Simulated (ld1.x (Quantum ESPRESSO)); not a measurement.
# Pseudopotential generation for Ge: PAW, PBEsol

Task: generate the file, and judge it by its errors in other configurations, its logarithmic derivatives, its ghosts and its cutoff.

The numbers are computed with ld1.x (Quantum ESPRESSO) 7.5 (PBEsol, scalar-relativistic, spin-unpolarised reference atom).

### 1 Settings

Typed settings, in words:

| Property | Result |
| --- | --- |
| element | germanium (Ge, Z = 32) |
| type | PAW |
| frozen core | [Ne] |
| valence charge | 22 |
| reference configuration | 3s2 3p6 3d10 4s2 4p2 |
| partial waves | 3s (bound): rcut 1.10, rcutus 1.25 bohr; 4s (bound): rcut 1.10, rcutus 1.25 bohr; 3p (bound): rcut 0.90, rcutus 1.00 bohr; 4p (bound): rcut 0.90, rcutus 1.00 bohr; 3d (bound): rcut 1.00, rcutus 1.20 bohr; 3d channel at -1.2 Ry: rcut 1.00, rcutus 1.20 bohr |
| local potential | all-electron potential smoothed inside 1.05 bohr (lloc = -1) |
| core correction | Bessel-smoothed model core inside 0.70 bohr |
| augmentation charge | BESSEL, radius 1.05 bohr |

An earlier all-electron run gives the scale for the radii.

All-electron outer shells of the reference configuration (PBEsol, scalar-relativistic, ld1.x):

```tsv
shell	level (eV)	outermost node (bohr)	outermost maximum (bohr)
2s	-1370.64	0.06	0.18
2p	-1198.08	–	0.14
3s	-168.12	0.26	0.54
3p	-115.43	0.23	0.54
3d	-29.31	–	0.50
4s	-11.74	0.77	1.75
4p	-3.90	0.82	2.22
```

### 2 Generation

The input, Ge.in:

```
 &input
   title='Ge', zed=32., rel=1, dft='PBESOL', iswitch=3,
   config='[Ar] 3d10 4s2 4p2',
   nld=3, rlderiv=1.35, eminld=-14.0, emaxld=5.0, deld=0.04
 /
 &inputp
   pseudotype=3, lpaw=.true., tm=.true., lloc=-1, rcloc=1.05,
   nlcc=.true., new_core_ps=.true., rcore=0.70,
   which_augfun='BESSEL', rmatch_augfun=1.05,
   file_pseudopw='Ge.UPF', file_wfcaegen='ae.wfc', file_wfcncgen='nc.wfc', file_beta='beta', file_chi='chi', file_wfcusgen='us.wfc'
 /
6
3S  1  0   2.00   0.00  1.10  1.25  0.0
4S  2  0   2.00   0.00  1.10  1.25  0.0
3P  2  1   6.00   0.00  0.90  1.00  0.0
4P  3  1   2.00   0.00  0.90  1.00  0.0
3D  3  2  10.00   0.00  1.00  1.20  0.0
3D  3  2   0.00  -1.20  1.00  1.20  0.0
 &test
   configts(1)='3s2 3p6 3d10 4s2 4p2'
 /
```

On the command line:

```console
ld1.x < Ge.in > Ge.out
```

The output, Ge.out (without the banner and most projector matrices):

```text
     Program LD1 v.7.5
     --------------------------- All-electron run ----------------------------

     Ge
     scalar relativistic calculation

     atomic number is 32.00
     dft =PBESOL   lsd =0 sic =0 latt =0  beta=0.20 tr2=1.0E-14
     Exchange-correlation= PBESOL
                           (   1   4  10   8   0   0   0)
     mesh =1207 r(mesh) = 100.41023 a.u. xmin = -7.00 dx = 0.01250
     1 Ry =  13.60569312 eV, c = 137.03599908

     n l     nl                  e(Ry)          e(Ha)          e(eV)
     1 0     1S 1( 2.00)      -804.9585      -402.4792    -10952.0180
     2 0     2S 1( 2.00)      -100.7399       -50.3699     -1370.6359
     2 1     2P 1( 6.00)       -88.0571       -44.0285     -1198.0777
     3 0     3S 1( 2.00)       -12.3563        -6.1782      -168.1161
     3 1     3P 1( 6.00)        -8.4836        -4.2418      -115.4256
     3 2     3D 1(10.00)        -2.1544        -1.0772       -29.3123
     4 0     4S 1( 2.00)        -0.8631        -0.4316       -11.7433
     4 1     4P 1( 2.00)        -0.2864        -0.1432        -3.8968

     final scf error:  9.8E-15 reached in  36 iterations

     Etot =   -4194.589934 Ry,   -2097.294967 Ha,  -57070.303424 eV

     Ekin =    4270.140783 Ry,    2135.070392 Ha,   58098.225088 eV
     Encl =  -10112.824798 Ry,   -5056.412399 Ha, -137591.990814 eV
     Eh   =    1803.960466 Ry,     901.980233 Ha,   24544.132508 eV
     Exc  =    -155.866385 Ry,     -77.933193 Ha,   -2120.670205 eV

     normalization and overlap integrals

     s(1S/1S) =  1.000000  <r> =   0.0470  <r2> =    0.0030  r(max) =   0.0309
     s(2S/2S) =  1.000000  <r> =   0.2102  <r2> =    0.0521  r(max) =   0.1754
     s(2P/2P) =  1.000000  <r> =   0.1838  <r2> =    0.0414  r(max) =   0.1418
     s(3S/3S) =  1.000000  <r> =   0.6247  <r2> =    0.4503  r(max) =   0.5402
     s(3P/3P) =  1.000000  <r> =   0.6474  <r2> =    0.4936  r(max) =   0.5402
     s(3D/3D) =  1.000000  <r> =   0.7368  <r2> =    0.6976  r(max) =   0.5012
     s(4S/4S) =  1.000000  <r> =   2.1153  <r2> =    5.1783  r(max) =   1.7494
     s(4P/4P) =  1.000000  <r> =   2.8834  <r2> =    9.9356  r(max) =   2.2184

     ------------------------ End of All-electron run ------------------------

     --------------------- Generating PAW atomic setup --------------------

      Generating local potential from pseudized AE potential:
      Matching radius rcloc =   1.0500

      Local pseudo, rcloc= 1.061 Estimated cut-off energy=    21.90 Ry

      Computing core charge for nlcc:

       r > 0.70 : true rho core
      Core charge pseudized with two Bessel functions
      Integrated core pseudo-charge :   0.17
      Wfc-us  3S rcutus= 1.264  Estimated cut-off energy=    35.57 Ry
      Wfc-us  4S rcutus= 1.264  Estimated cut-off energy=    73.58 Ry
      Wfc-us  3P rcutus= 1.009  Estimated cut-off energy=    82.12 Ry
      Wfc-us  4P rcutus= 1.009  Estimated cut-off energy=   151.56 Ry
      Wfc-us  3D rcutus= 1.202  Estimated cut-off energy=    81.58 Ry
      Wfc-us  3D rcutus= 1.202  Estimated cut-off energy=    97.79 Ry

     Required augmentation: BESSEL   radius:    1.050000
     Suggested rho cutoff for augmentation:  88.19 Ry

     Estimated PAW energy = -688.761959 Ryd

     The PAW screened D coefficients
    -1.31395     5.88223     0.00000     0.00000     0.00000     0.00000
     5.88223     4.01543     0.00000     0.00000     0.00000     0.00000
     0.00000     0.00000    -5.05092    -0.57693     0.00000     0.00000
     0.00000     0.00000    -0.57693    -0.46719     0.00000     0.00000
     0.00000     0.00000     0.00000     0.00000    -3.38984    -1.78522
     0.00000     0.00000     0.00000     0.00000    -1.78522    -0.93736

     The PAW descreened D coefficients (US)
     2.52276     0.46498     0.00000     0.00000     0.00000     0.00000
     0.46498    -1.24039     0.00000     0.00000     0.00000     0.00000
     0.00000     0.00000    -2.55558    -1.41607     0.00000     0.00000
     0.00000     0.00000    -1.41607    -1.03616     0.00000     0.00000
     0.00000     0.00000     0.00000     0.00000     5.21805     3.06643
     0.00000     0.00000     0.00000     0.00000     3.06643     1.80300

     ------------------- End of pseudopotential generation -------------------

     [... the all-electron block is printed once more ...]


     Computing logarithmic derivative in   1.35396
     Computing logarithmic derivative in   1.35396
     Computing the partial wave expansion
     R is outside the sphere for l=    0 j= 0.00
     R is outside the sphere for l=    0 j= 0.00
     R is outside the sphere for l=    1 j= 0.00
     R is outside the sphere for l=    1 j= 0.00
     R is outside the sphere for l=    2 j= 0.00
     R is outside the sphere for l=    2 j= 0.00

     ---------------------- Testing the pseudopotential ----------------------

     Ge
     scalar relativistic calculation

     atomic number is 32.00   valence charge is 22.00
     dft = SLA  PW   PSX  PSC   lsd =0 sic =0 latt =0  beta=0.20 tr2=1.0E-14
     mesh =1207 r(mesh) = 100.41023 xmin = -7.00 dx = 0.01250

     n l     nl             e AE (Ry)        e PS (Ry)    De AE-PS (Ry)
     1 0     3S   1( 2.00)      -12.35631      -12.35613       -0.00017
     2 1     3P   1( 6.00)       -8.48363       -8.48347       -0.00016
     3 2     3D   1(10.00)       -2.15441       -2.15425       -0.00016
     2 0     4S   1( 2.00)       -0.86312       -0.86312        0.00000
     3 1     4P   1( 2.00)       -0.28641       -0.28639       -0.00002

     eps = 5.1E-15  iter =  7

     Etot =   -4194.589934 Ry,   -2097.294967 Ha,  -57070.303424 eV
     Etotps =  -688.761664 Ry,    -344.380832 Ha,   -9371.079837 eV

     Ekin =     647.476845 Ry,     323.738423 Ha,    8809.371258 eV
     Encl =   -1684.484128 Ry,    -842.242064 Ha,  -22918.574109 eV
     Ehrt =     504.112427 Ry,     252.056214 Ha,    6858.798986 eV
     Ecxc =    -155.866809 Ry,     -77.933405 Ha,   -2120.675971 eV
     (Ecc =      -0.205281 Ry,      -0.102641 Ha,      -2.792995 eV)

     ---------------------- End of pseudopotential test ----------------------
```

Run time: 2.2 s. Hardware: 1 thread of Neoverse-V2, shared host. This counts the later configuration tests of the new file too.

All-electron and pseudo partial waves u(r) = r·R(r), from the program's wave files:

```csv
r (bohr),4p AE,4p PS,3s AE,3s PS
0.062,0.1102,-0.0209,-0.0199,0.2089
0.125,0.1442,-0.0803,-0.7248,0.4132
0.188,0.0664,-0.1652,-0.6024,0.6021
0.250,-0.0461,-0.2560,-0.0660,0.7664
0.312,-0.1457,-0.3355,0.5147,0.9040
0.375,-0.2137,-0.3892,0.9755,1.0125
0.438,-0.2450,-0.4063,1.2626,1.0873
0.500,-0.2448,-0.3861,1.3938,1.1273
0.562,-0.2209,-0.3346,1.4122,1.1351
0.625,-0.1796,-0.2607,1.3538,1.1128
0.688,-0.1272,-0.1768,1.2496,1.0641
0.750,-0.0695,-0.0945,1.1248,0.9954
0.812,-0.0090,-0.0184,0.9929,0.9115
0.875,0.0527,0.0507,0.8617,0.8165
0.938,0.1132,0.1130,0.7389,0.7175
1.000,0.1701,0.1701,0.6294,0.6211
1.062,0.2238,0.2238,0.5321,0.5299
1.125,0.2746,0.2746,0.4459,0.4457
1.188,0.3215,0.3215,0.3716,0.3717
1.250,0.3637,0.3637,0.3094,0.3094
1.312,0.4020,0.4020,0.2566,0.2566
1.375,0.4370,0.4370,0.2116,0.2116
1.438,0.4683,0.4683,0.1741,0.1741
1.500,0.4956,0.4956,0.1433,0.1433
1.562,0.5197,0.5197,0.1177,0.1177
1.625,0.5410,0.5410,0.0962,0.0962
```

### 3 Configuration tests

The input, Ge.test.in:

```
 &input
   title='Ge', zed=32., rel=1, dft='PBESOL', iswitch=2,
   config='[Ar] 3d10 4s2 4p2'
 /
 &test
   file_pseudo='Ge.UPF', nconf=8,
   configts(1)='3s2 3p6 3d10 4s2 4p2',
   configts(2)='3s2 3p6 3d10 4s2 4p1',
   configts(3)='3s2 3p6 3d10 4s2 4p0',
   configts(4)='3s2 3p6 3d10 4s1 4p0',
   configts(5)='3s2 3p6 3d10 4s2 4p1.5',
   configts(6)='3s2 3p6 3d10 4s1 4p2',
   configts(7)='3s2 3p6 3d10 4s2 4p2.3',
   configts(8)='3s2 3p5 3d10 4s2 4p2'
 /
```

On the command line:

```console
ld1.x < Ge.test.in > Ge.test.out
```

Ge.test.out, the pseudopotential blocks, each with the warnings that came before it:

```text
     ---------------------- Testing the pseudopotential ----------------------

     Ge
     scalar relativistic calculation

     atomic number is 32.00   valence charge is 22.00
     dft =SLA  PW   PSX  PSC   lsd =0 sic =0 latt =0  beta=0.20 tr2=1.0E-14
     mesh =1207 r(mesh) = 100.41023 xmin = -7.00 dx = 0.01250

     n l     nl             e AE (Ry)        e PS (Ry)    De AE-PS (Ry)
     1 0     3S   1( 2.00)      -12.35631      -12.35613       -0.00017
     2 1     3P   1( 6.00)       -8.48363       -8.48347       -0.00016
     3 2     3D   1(10.00)       -2.15441       -2.15425       -0.00016
     2 0     4S   1( 2.00)       -0.86312       -0.86312        0.00000
     3 1     4P   1( 2.00)       -0.28641       -0.28639       -0.00002

     eps = 6.0E-15  iter =  7

     Etot =   -4194.589934 Ry,   -2097.294967 Ha,  -57070.303424 eV
     Etotps =  -688.761662 Ry,    -344.380831 Ha,   -9371.079807 eV

     Ekin =     647.476845 Ry,     323.738423 Ha,    8809.371259 eV
     Encl =   -1684.484124 Ry,    -842.242062 Ha,  -22918.574066 eV
     Ehrt =     504.112426 Ry,     252.056213 Ha,    6858.798968 eV
     Ecxc =    -155.866809 Ry,     -77.933404 Ha,   -2120.675969 eV
     (Ecc =      -0.205281 Ry,      -0.102641 Ha,      -2.792995 eV)

     ---------------------- End of pseudopotential test ----------------------

     ---------------------- Testing the pseudopotential ----------------------

     Ge
     [...]
     n l     nl             e AE (Ry)        e PS (Ry)    De AE-PS (Ry)
     1 0     3S   1( 2.00)      -13.02109      -13.02096       -0.00013
     2 1     3P   1( 6.00)       -9.14845       -9.14827       -0.00018
     3 2     3D   1(10.00)       -2.81776       -2.81759       -0.00018
     2 0     4S   1( 2.00)       -1.46208       -1.46214        0.00005
     3 1     4P   1( 1.00)       -0.82733       -0.82728       -0.00005

     eps = 5.4E-15  iter =  9

     Etot =   -4194.042153 Ry,   -2097.021076 Ha,  -57062.850477 eV
     Etotps =  -688.213847 Ry,    -344.106923 Ha,   -9363.626400 eV
     dEtot_ae =       0.547781 Ry
     dEtot_ps =       0.547815 Ry,   Delta E=      -0.000034 Ry

     [...]
     ---------------------- End of pseudopotential test ----------------------

     ---------------------- Testing the pseudopotential ----------------------

     Ge
     [...]
     n l     nl             e AE (Ry)        e PS (Ry)    De AE-PS (Ry)
     1 0     3S   1( 2.00)      -13.82530      -13.82528       -0.00002
     2 1     3P   1( 6.00)       -9.95258       -9.95243       -0.00015
     3 2     3D   1(10.00)       -3.61817       -3.61801       -0.00016
     2 0     4S   1( 2.00)       -2.15220       -2.15238        0.00018
     3 1     4P   1( 0.00)       -1.45534       -1.45525       -0.00009

     eps = 1.9E-15  iter = 16

     Etot =   -4192.906700 Ry,   -2096.453350 Ha,  -57047.401848 eV
     Etotps =  -687.078302 Ry,    -343.539151 Ha,   -9348.176528 eV
     dEtot_ae =       1.683235 Ry
     dEtot_ps =       1.683360 Ry,   Delta E=      -0.000125 Ry

     [...]
     ---------------------- End of pseudopotential test ----------------------

     ---------------------- Testing the pseudopotential ----------------------

     Ge
     [...]
     n l     nl             e AE (Ry)        e PS (Ry)    De AE-PS (Ry)
     1 0     3S   1( 2.00)      -14.85779      -14.85791        0.00012
     2 1     3P   1( 6.00)      -10.98409      -10.98438        0.00028
     3 2     3D   1(10.00)       -4.63902       -4.63917        0.00015
     2 0     4S   1( 1.00)       -2.96839       -2.96817       -0.00023
     3 1     4P   1( 0.00)       -2.20180       -2.20192        0.00012

     eps = 1.1E-15  iter = 16

     Etot =   -4190.349829 Ry,   -2095.174914 Ha,  -57012.613850 eV
     Etotps =  -684.521130 Ry,    -342.260565 Ha,   -9313.384431 eV
     dEtot_ae =       4.240105 Ry
     dEtot_ps =       4.240532 Ry,   Delta E=      -0.000426 Ry

     [...]
     ---------------------- End of pseudopotential test ----------------------

     ---------------------- Testing the pseudopotential ----------------------

     Ge
     [...]
     n l     nl             e AE (Ry)        e PS (Ry)    De AE-PS (Ry)
     1 0     3S   1( 2.00)      -12.66840      -12.66824       -0.00016
     2 1     3P   1( 6.00)       -8.79575       -8.79558       -0.00017
     3 2     3D   1(10.00)       -2.46604       -2.46587       -0.00017
     2 0     4S   1( 2.00)       -1.14830       -1.14832        0.00002
     3 1     4P   1( 1.50)       -0.54336       -0.54333       -0.00004

     eps = 8.0E-15  iter =  8

     Etot =   -4194.383792 Ry,   -2097.191896 Ha,  -57067.498716 eV
     Etotps =  -688.555501 Ry,    -344.277751 Ha,   -9368.274846 eV
     dEtot_ae =       0.206142 Ry
     dEtot_ps =       0.206161 Ry,   Delta E=      -0.000019 Ry

     [...]
     ---------------------- End of pseudopotential test ----------------------

     ---------------------- Testing the pseudopotential ----------------------

     Ge
     [...]
     n l     nl             e AE (Ry)        e PS (Ry)    De AE-PS (Ry)
     1 0     3S   1( 2.00)      -13.15254      -13.15211       -0.00042
     2 1     3P   1( 6.00)       -9.27945       -9.27929       -0.00015
     3 2     3D   1(10.00)       -2.94488       -2.94469       -0.00019
     2 0     4S   1( 1.00)       -1.53371       -1.53335       -0.00036
     3 1     4P   1( 2.00)       -0.88531       -0.88530       -0.00001

     eps = 3.6E-15  iter = 10

     Etot =   -4193.400542 Ry,   -2096.700271 Ha,  -57054.120921 eV
     Etotps =  -687.572303 Ry,    -343.786152 Ha,   -9354.897756 eV
     dEtot_ae =       1.189392 Ry
     dEtot_ps =       1.189359 Ry,   Delta E=       0.000033 Ry

     [...]
     ---------------------- End of pseudopotential test ----------------------

     ---------------------- Testing the pseudopotential ----------------------

     Ge
     [...]
     n l     nl             e AE (Ry)        e PS (Ry)    De AE-PS (Ry)
     1 0     3S   1( 2.00)      -12.19282      -12.19265       -0.00017
     2 1     3P   1( 6.00)       -8.32012       -8.31997       -0.00015
     3 2     3D   1(10.00)       -1.99101       -1.99086       -0.00015
     2 0     4S   1( 2.00)       -0.70991       -0.70991       -0.00000
     3 1     4P   1( 2.30)       -0.14877       -0.14876       -0.00001

     eps = 6.2E-15  iter = 10

     Etot =   -4194.654849 Ry,   -2097.327425 Ha,  -57071.186637 eV
     Etotps =  -688.826579 Ry,    -344.413289 Ha,   -9371.963047 eV
     dEtot_ae =      -0.064915 Ry
     dEtot_ps =      -0.064917 Ry,   Delta E=       0.000002 Ry

     [...]
     ---------------------- End of pseudopotential test ----------------------

     BEWARE! Errors in PS-KS equations
     Warning: n=1, l=0 expected 0 nodes, found 1
     Warning: n=2, l=0 expected 1 nodes, found 2
     Warning: n=2, l=1 expected 0 nodes, found 1
     ---------------------- Testing the pseudopotential ----------------------

     Ge
     [...]
     n l     nl             e AE (Ry)        e PS (Ry)    De AE-PS (Ry)
     1 0     3S   1( 2.00)      -13.90166      -13.78271       -0.11895  !
     2 1     3P   1( 5.00)      -10.01254       -9.89628       -0.11626  !
     3 2     3D   1(10.00)       -3.62162       -0.82810       -2.79351  !
     2 0     4S   1( 2.00)       -1.67823       -0.43017       -1.24806  !
     3 1     4P   1( 2.00)       -0.97211       -0.21385       -0.75827  !

     eps = 8.3E-15  iter = 40

     Etot =   -4185.366422 Ry,   -2092.683211 Ha,  -56944.811147 eV
     Etotps =  -185.411820 Ry,     -92.705910 Ha,   -2522.656326 eV
     dEtot_ae =       9.223512 Ry
     dEtot_ps =     503.349842 Ry,   Delta E=    -494.126330 Ry

     [...]
     ---------------------- End of pseudopotential test ----------------------
```

1 test gave no usable energy difference (3s2 3p5 3d10 4s2 4p2).

Excitation and ionisation energies from 3s2 3p6 3d10 4s2 4p2, with the error of the potential.

| valence configuration | charge | ΔE all-electron (eV) | error AE − PS (meV) |
| --- | --- | --- | --- |
| 3s2 3p6 3d10 4s2 4p1 | +1 | 7.453 | -0.5 |
| 3s2 3p6 3d10 4s2 4p0 | +2 | 22.902 | -1.7 |
| 3s2 3p6 3d10 4s1 4p0 | +3 | 57.690 | -5.8 |
| 3s2 3p6 3d10 4s2 4p1.5 | +0.5 | 2.805 | -0.3 |
| 3s2 3p6 3d10 4s1 4p2 | +1 | 16.183 | +0.4 |
| 3s2 3p6 3d10 4s2 4p2.3 | -0.3 | -0.883 | 0.0 |

### 4 Logarithmic derivatives

Taken from the files of the generation run. The phase is arctan(r·u′/u) with u = r·R, unwrapped, with energies in Ry. A pole is an energy at which the radial function vanishes at the test radius. The pseudo phase is shifted by a multiple of π to meet the all-electron one at the reference energy. Levels narrower than the energy grid can be missing from the poles. Left out: s, where the overlap operator is not positive , so their phases aren't trusted. The last column is the largest difference on the grid between −1 and +1 Ry.

| channel | radius (bohr) | reference (Ry) | poles AE | poles PS | window around the reference with phases within 0.05 rad (Ry) | largest difference near zero (rad) |
| --- | --- | --- | --- | --- | --- | --- |
| p | 1.35 | -0.29 | -8.00 | -8.00 | the whole range | 0.000 |
| d | 1.35 | -2.15 | -1.29 | -1.29 | the whole range | 0.000 |

Phases (rad) along the scan:

```csv
E (Ry),p AE,p PS,d AE,d PS
-14.00,1.337,1.337,1.371,1.371
-13.04,1.321,1.320,1.363,1.363
-12.08,1.297,1.297,1.354,1.354
-11.12,1.260,1.260,1.344,1.344
-10.16,1.180,1.180,1.332,1.332
-9.20,0.758,0.758,1.318,1.318
-8.24,-1.477,-1.477,1.301,1.301
-7.28,-1.692,-1.692,1.279,1.279
-6.32,-1.760,-1.760,1.248,1.248
-5.36,-1.804,-1.804,1.202,1.202
-4.40,-1.841,-1.841,1.118,1.118
-3.44,-1.880,-1.880,0.891,0.891
-2.48,-1.924,-1.925,-0.490,-0.490
-1.52,-1.980,-1.980,-1.504,-1.504
-0.56,-2.055,-2.055,-1.695,-1.695
0.40,-2.164,-2.165,-1.790,-1.790
1.36,-2.336,-2.337,-1.864,-1.865
2.32,-2.627,-2.629,-1.943,-1.943
3.28,-3.096,-3.103,-2.043,-2.042
4.24,-3.634,-3.645,-2.190,-2.187
```

### 5 Plane-wave convergence, by spherical Bessel functions

This step uses the generator's waves and projectors in a separate script. Basis: spherical Bessel functions vanishing at 20 bohr, q² up to the cutoff; potential fixed at the reference.

No cutoffs are read. The overlap operator is not positive in s (lowest eigenvalue -0.040), so the test is not defined there. The ghost test is not conclusive.

### 6 Results

| quantity | value |
| --- | --- |
| cutoffs | not determined |
| bound ghosts | not determined |
| largest test error (AE − PS) | -5.8 meV, for 3s2 3p6 3d10 4s1 4p0 (1 test unsolved) |
| largest phase difference near zero energy, channels read | 0.000 rad |
| lowest eigenvalue of the overlap (Bessel basis) | -0.040 (s) |

The overlap operator is not positive definite in s, so a plane-wave run would break down once the basis is large enough. By total energies transferability is good where solved: the largest error is 5.8 meV on 57.7 eV, for 3s2 3p6 3d10 4s1 4p0. Of the tests 1 gave no usable energy difference, which is a warning in itself. No cutoffs are read. Ghosts could not be judged. Near zero energy the phases of the channels with partial waves that could be evaluated agree within 0.001 rad. These are tests on the free atom; a crystal test is still owed.
